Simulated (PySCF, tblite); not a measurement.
# C₃H₅AlBr₂: geometry, infrared bands and NMR shifts

Aim: predict the infrared bands and NMR shifts of C₃H₅AlBr₂ (`C=[C](C)[Al]([Br])[Br]`).

The runs use tblite 0.8.0 and PySCF 2.14.0, with density-fitted response routines of our own; the level of theory stands in each step. All values are computed, except where a source is named. Atoms count from 0, in the outputs and in this text.

## 1. Starting geometry

11 atoms, charge 0, multiplicity 1; geometry from: force field or distance geometry start.

Bonds of the start (Å): C0–C1 1.32, C1–C2 1.51, C1–Al3 1.99, Al3–Br4 2.38, Al3–Br5 2.36, C0–H6 1.09, C0–H7 1.09, C2–H8 1.11, C2–H9 1.11, C2–H10 1.12.

## 2. Optimising the geometry with GFN2-xTB

What the job is given:

```
{"job": {"kind": "relax", "xc": "GFN2-xTB", "basis": "xTB"}, "charge": 0, "multiplicity": 1}
C     -1.118800     1.101500    -0.149800
C     -0.238800     0.116700    -0.072000
C     -0.673000    -1.319400     0.059400
Al     1.701100     0.541800     0.028000
Br     3.284900    -1.217600     0.289400
Br     2.431500     2.788200    -0.076800
H     -2.191800     0.896600    -0.170500
H     -0.802200     2.145300    -0.198200
H      0.107800    -2.005100    -0.324400
H     -0.885900    -1.554500     1.126200
H     -1.609500    -1.490800    -0.537300
```

Run with:

```sh
$ OMP_NUM_THREADS=1 python probes_run.py task.json out
```

This one command runs all jobs of the session in turn.

The program printed:

```text
step      E/eV     max force
  0    -497.72798    1.367
  1    -497.81529    1.138
  2    -497.89551    1.024
  3    -497.91627    0.449
  4    -497.93001    0.385
  5    -497.93448    0.252
  6    -497.93814    0.219
  7    -497.94023    0.199
  8    -497.94133    0.080
  9    -497.94177    0.068
 10    -497.94222    0.071
 11    -497.94276    0.092
 12    -497.94341    0.076
 13    -497.94410    0.085
 14    -497.94476    0.070
 15    -497.94524    0.069
 16    -497.94553    0.045
 17    -497.94573    0.038
 18    -497.94589    0.033
 19    -497.94600    0.039
 20    -497.94607    0.022
 21    -497.94612    0.028
 22    -497.94620    0.030
 23    -497.94631    0.048
 24    -497.94643    0.050
 25    -497.94655    0.037
 26    -497.94666    0.038
 27    -497.94680    0.043
 28    -497.94700    0.065
 29    -497.94718    0.057
 30    -497.94728    0.028
 31    -497.94733    0.018
 32    -497.94737    0.027
 33    -497.94743    0.034
 34    -497.94749    0.029
 35    -497.94757    0.024
 36    -497.94766    0.034
 37    -497.94783    0.055
 38    -497.94809    0.072
 39    -497.94834    0.058
 40    -497.94848    0.030
 41    -497.94856    0.032
 42    -497.94865    0.047
 43    -497.94877    0.055
 44    -497.94893    0.044
 45    -497.94906    0.028
 46    -497.94915    0.021
 47    -497.94923    0.032
 48    -497.94931    0.032
 49    -497.94941    0.027
 50    -497.94951    0.030
 51    -497.94960    0.021
 52    -497.94969    0.029
 53    -497.94976    0.029
 54    -497.94982    0.026
 55    -497.94987    0.021
 56    -497.94993    0.029
 57    -497.95000    0.030
 58    -497.95009    0.022
 59    -497.95019    0.023
 60    -497.95031    0.032
 61    -497.95044    0.038
 62    -497.95058    0.038
 63    -497.95073    0.034
 64    -497.95085    0.031
 65    -497.95096    0.028
 66    -497.95113    0.029
 67    -497.95127    0.023
 68    -497.95135    0.028
 69    -497.95137    0.033
 70    -497.95143    0.014
 71    -497.95144    0.013
 72    -497.95148    0.015
 73    -497.95152    0.022
 74    -497.95158    0.024
 75    -497.95163    0.022
 76    -497.95169    0.024
 77    -497.95174    0.020
 78    -497.95180    0.027
 79    -497.95185    0.024
 80    -497.95187    0.013
 81    -497.95189    0.011
 82    -497.95190    0.013
 83    -497.95192    0.015
 84    -497.95196    0.015
 85    -497.95201    0.032
 86    -497.95203    0.025
 87    -497.95211    0.025
 88    -497.95219    0.027
 89    -497.95231    0.016
 90    -497.95234    0.016
 91    -497.95241    0.015
 92    -497.95244    0.018
 93    -497.95251    0.027
 94    -497.95260    0.027
 95    -497.95273    0.026
 96    -497.95295    0.038
 97    -497.95344    0.037
 98    -497.95313    0.132
 99    -497.95372    0.059
100    -497.95388    0.013
101    -497.95389    0.009
```

Relaxation path: (not every step is listed)

| step | energy from step 0 (eV) | largest force (eV/Å) |
| --- | --- | --- |
| 0 | 0.0000 | 1.3666 |
| 1 | -0.0873 | 1.1376 |
| 2 | -0.1675 | 1.0243 |
| 3 | -0.1883 | 0.4493 |
| 4 | -0.2020 | 0.3854 |
| 5 | -0.2065 | 0.2521 |
| 6 | -0.2102 | 0.2191 |
| 7 | -0.2122 | 0.1990 |
| 8 | -0.2133 | 0.0798 |
| 16 | -0.2176 | 0.0453 |
| 24 | -0.2185 | 0.0498 |
| 32 | -0.2194 | 0.0268 |
| 40 | -0.2205 | 0.0303 |
| 48 | -0.2213 | 0.0325 |
| 56 | -0.2219 | 0.0294 |
| 64 | -0.2229 | 0.0310 |
| 72 | -0.2235 | 0.0149 |
| 80 | -0.2239 | 0.0133 |
| 88 | -0.2242 | 0.0266 |
| 96 | -0.2250 | 0.0379 |
| 97 | -0.2255 | 0.0369 |
| 98 | -0.2251 | 0.1320 |
| 99 | -0.2257 | 0.0593 |
| 100 | -0.2259 | 0.0126 |
| 101 | -0.2259 | 0.0092 |

Close pairs (by a distance rule), those that changed most:

| bond | before (Å) | after (Å) | change (Å) |
| --- | --- | --- | --- |
| Al3–Br4 | 2.382 | 2.260 | -0.121 |
| Al3–Br5 | 2.364 | 2.258 | -0.106 |
| C2–H10 | 1.124 | 1.089 | -0.035 |
| C2–H9 | 1.113 | 1.092 | -0.021 |
| C2–H8 | 1.108 | 1.091 | -0.016 |
| C1–Al3 | 1.988 | 1.975 | -0.014 |
| C0–H6 | 1.093 | 1.082 | -0.011 |
| C0–C1 | 1.323 | 1.333 | +0.010 |

The end geometry stands in the next job.

## 3. Harmonic vibrations with GFN2-xTB

What the job is given:

```
{"job": {"kind": "ir", "xc": "GFN2-xTB", "basis": "xTB"}, "charge": 0, "multiplicity": 1}
C     -1.094070     1.104726    -0.239600
C     -0.236333     0.104369    -0.039469
C     -0.675375    -1.330846     0.059660
Al     1.679988     0.550812     0.129560
Br     3.189666    -1.097630     0.466078
Br     2.384838     2.691832    -0.010387
H     -2.159783     0.950207    -0.343546
H     -0.760616     2.132186    -0.308651
H     -0.189447    -1.927803    -0.714117
H     -0.378482    -1.750508     1.022744
H     -1.754962    -1.424674    -0.048235
```

The program printed:

```text
mode    cm-1     km/mol
  1      38.5      0.08
  2      65.4      2.78
  3      79.8      9.60
  4      80.8      0.85
  5     136.0     11.74
  6     187.9     12.89
  7     244.5      0.22
  8     316.6     32.18
  9     392.7     36.80
 10     537.5     77.92
 11     611.7     73.96
 12     670.4      1.09
 13     908.9     20.23
 14     942.8     14.45
 15     990.9     17.81
 16    1028.1      0.65
 17    1179.5      9.62
 18    1392.2      3.41
 19    1406.6      4.71
 20    1463.4     12.51
 21    1472.8     10.24
 22    1640.1      1.02
 23    2975.6     14.29
 24    2991.1     21.79
 25    3013.1     32.80
 26    3035.0     22.22
 27    3055.3     73.16
```

Which atoms move in the most intense modes:

| cm⁻¹ | km/mol | atoms |
| --- | --- | --- |
| 317 | 32.2 | C1 61 %, Al3 17 % |
| 393 | 36.8 | Al3 33 %, C0 12 % |
| 538 | 77.9 | Al3 83 % |
| 612 | 74.0 | Al3 41 %, C1 19 %, C2 12 % |
| 2991 | 21.8 | H8 55 %, H9 40 % |
| 3013 | 32.8 | H10 93 % |
| 3035 | 22.2 | H7 67 %, H6 28 % |
| 3055 | 73.2 | H6 65 %, H7 25 % |

## 4. Shielding tensors: PBE0/pcSseg-1

The job, as its differences from that of step 3:

```diff
@@ -1,2 +1,2 @@
-{"job": {"kind": "ir", "xc": "GFN2-xTB", "basis": "xTB"}, "charge": 0, "multiplicity": 1}
+{"job": {"kind": "nmr", "xc": "PBE0", "basis": "pcSseg-1"}, "charge": 0, "multiplicity": 1}
 C     -1.094070     1.104726    -0.239600
```

Level: GIAO PBE0/pcSseg-1 NMR shielding, non-relativistic, gas phase.

The program printed:

```text
coarse grid: 48920 points
cycle   1  E = -5506.7088486997  dE = -1.945e+00  |g| = 1.011e+00  |ddm| = 3.232e+00
cycle   2  E = -5506.7068839893  dE =  1.965e-03  |g| = 5.881e-01  |ddm| = 8.826e-01
cycle   3  E = -5506.7575848825  dE = -5.070e-02  |g| = 1.995e-01  |ddm| = 6.866e-01
cycle   4  E = -5506.7686536749  dE = -1.107e-02  |g| = 3.394e-02  |ddm| = 2.224e-01
cycle   5  E = -5506.7688161229  dE = -1.624e-04  |g| = 9.252e-03  |ddm| = 2.925e-02
cycle   6  E = -5506.7688351500  dE = -1.903e-05  |g| = 3.280e-03  |ddm| = 9.540e-03
cycle   7  E = -5506.7688375714  dE = -2.421e-06  |g| = 9.695e-04  |ddm| = 3.436e-03
final grid: 98528 points
cycle   8  E = -5506.7688143895  dE =  2.441e-07  |g| = 1.450e-03  |ddm| = 2.409e-03
cycle   9  E = -5506.7688134053  dE =  9.842e-07  |g| = 2.416e-03  |ddm| = 3.231e-03
cycle  10  E = -5506.7688149002  dE = -1.495e-06  |g| = 2.431e-04  |ddm| = 2.075e-03
cycle  11  E = -5506.7688149136  dE = -1.341e-08  |g| = 1.625e-05  |ddm| = 1.925e-04
cycle  12  E = -5506.7688149137  dE = -6.185e-11  |g| = 5.601e-06  |ddm| = 2.369e-05
converged SCF energy = -5506.7688149137

GIAO shielding tensors (ppm)
atom      isotropic    diamagn.    paramagn.     s11        s22        s33       span
  0 C       41.805     253.371    -211.566    -78.000     55.166    148.248    226.247
  1 C       29.019     258.493    -229.474    -72.029     -2.225    161.312    233.341
  2 C      157.780     246.278     -88.499    144.821    145.216    183.301     38.480
  3 Al     363.179     795.398    -432.218    329.222    370.081    390.235     61.013
  4 Br    2562.620    3124.820    -562.200   2228.304   2610.458   2849.097    620.794
  5 Br    2615.222    3124.907    -509.685   2262.809   2684.405   2898.453    635.645
  6 H       25.109      30.773      -5.664     22.367     24.618     28.341      5.973
  7 H       25.496      31.037      -5.541     22.437     23.436     30.614      8.177
  8 H       29.380      29.318       0.062     25.000     29.418     33.721      8.721
  9 H       29.373      29.322       0.051     24.976     29.446     33.697      8.721
 10 H       29.695      29.767      -0.072     25.865     28.003     35.216      9.351
```

Run time: 70 s. Hardware: 1 thread of Arm Neoverse V2, shared host; peak memory 0.77 GiB.

Shifts follow as δ = σ(reference) − σ, with reference shieldings (ppm) from runs at the same level and on the same kind of geometry: 1H TMS 31.72, 13C TMS 186.9, 27Al AlH4- 490.0, 79Br HBr 2622. The references are single molecules in the gas phase. Shifts against hydride references such as AlH4− lie on their own scale. Atoms listed in one row are averaged.

| atoms | environment | σ (ppm) | δ (ppm) |
| --- | --- | --- | --- |
| C1 | fully substituted alkene carbon | 29.0 | 157.9 |
| C0 | terminal =CH2 carbon | 41.8 | 145.1 |
| C2 | allylic methyl carbon | 157.8 | 29.1 |
| H6 | hydrogen on a terminal =CH2 carbon | 25.11 | 6.61 |
| H7 | hydrogen on a terminal =CH2 carbon | 25.50 | 6.22 |
| H8, H9, H10 | hydrogen on an allylic methyl carbon | 29.48 | 2.23 |
| Al3 | aluminium bonded to C, 2 Br | 363.2 | 126.8 |
| Br4, Br5 | bromine bonded to Al | 2589 | 33 |

The run also stored atomic charges by several schemes (e):

| atoms | Mulliken | IAO | Hirshfeld | ESP fit |
| --- | --- | --- | --- | --- |
| C0 | -0.07 | -0.28 | -0.09 | -0.62 |
| C1 | -0.63 | -0.30 | -0.13 | 0.27 |
| C2 | -0.16 | -0.41 | -0.12 | -0.54 |
| Al3 | 1.00 | 0.79 | 0.46 | 0.44 |
| Br4, Br5 | -0.37 | -0.27 | -0.16 | -0.20 |

Mayer bond orders: C0–C1 1.93, C1–C2 1.03, C1–Al3 0.87, Al3–Br4 0.97, Al3–Br5 0.97.

## 5. What came out

```
                                                                quantity                   value
                               strongest single infrared mode (GFN2-xTB)     538 cm⁻¹, 78 km/mol
                                            zero-point energy (GFN2-xTB)           44.1 kcal/mol
                                  13C shifts against TMS (PBE0/pcSseg-1)  157.9, 145.1, 29.1 ppm
  1H shifts against TMS (PBE0/pcSseg-1, means over atoms taken as alike)    6.61, 6.22, 2.23 ppm
                               27Al shifts against AlH4- (PBE0/pcSseg-1)               126.8 ppm
79Br shifts against HBr (PBE0/pcSseg-1, means over atoms taken as alike)                  33 ppm
```

What this shows: Relaxing lowered the energy by 0.226 eV in 101 steps; the close pair that moved most is Al3–Br4, from 2.382 to 2.260 Å. All 27 modes are real, so the xTB geometry is a minimum. The strongest single mode, at 538 cm⁻¹, moves mainly Al3. GFN2-xTB is a fitted tight-binding method: band positions and strengths are rough. Its intensities can rank the bands wrongly. C1 (fully substituted alkene carbon) lies farthest downfield among carbon, at 157.9 ppm; the olefinic region. At PBE0/pcSseg-1: The widest tensor belongs to Br4, Br5: span 628 ppm, with a paramagnetic part of -536 ppm. Spin-orbit coupling is left out, which matters for shieldings and couplings at and beside the heavy atoms.
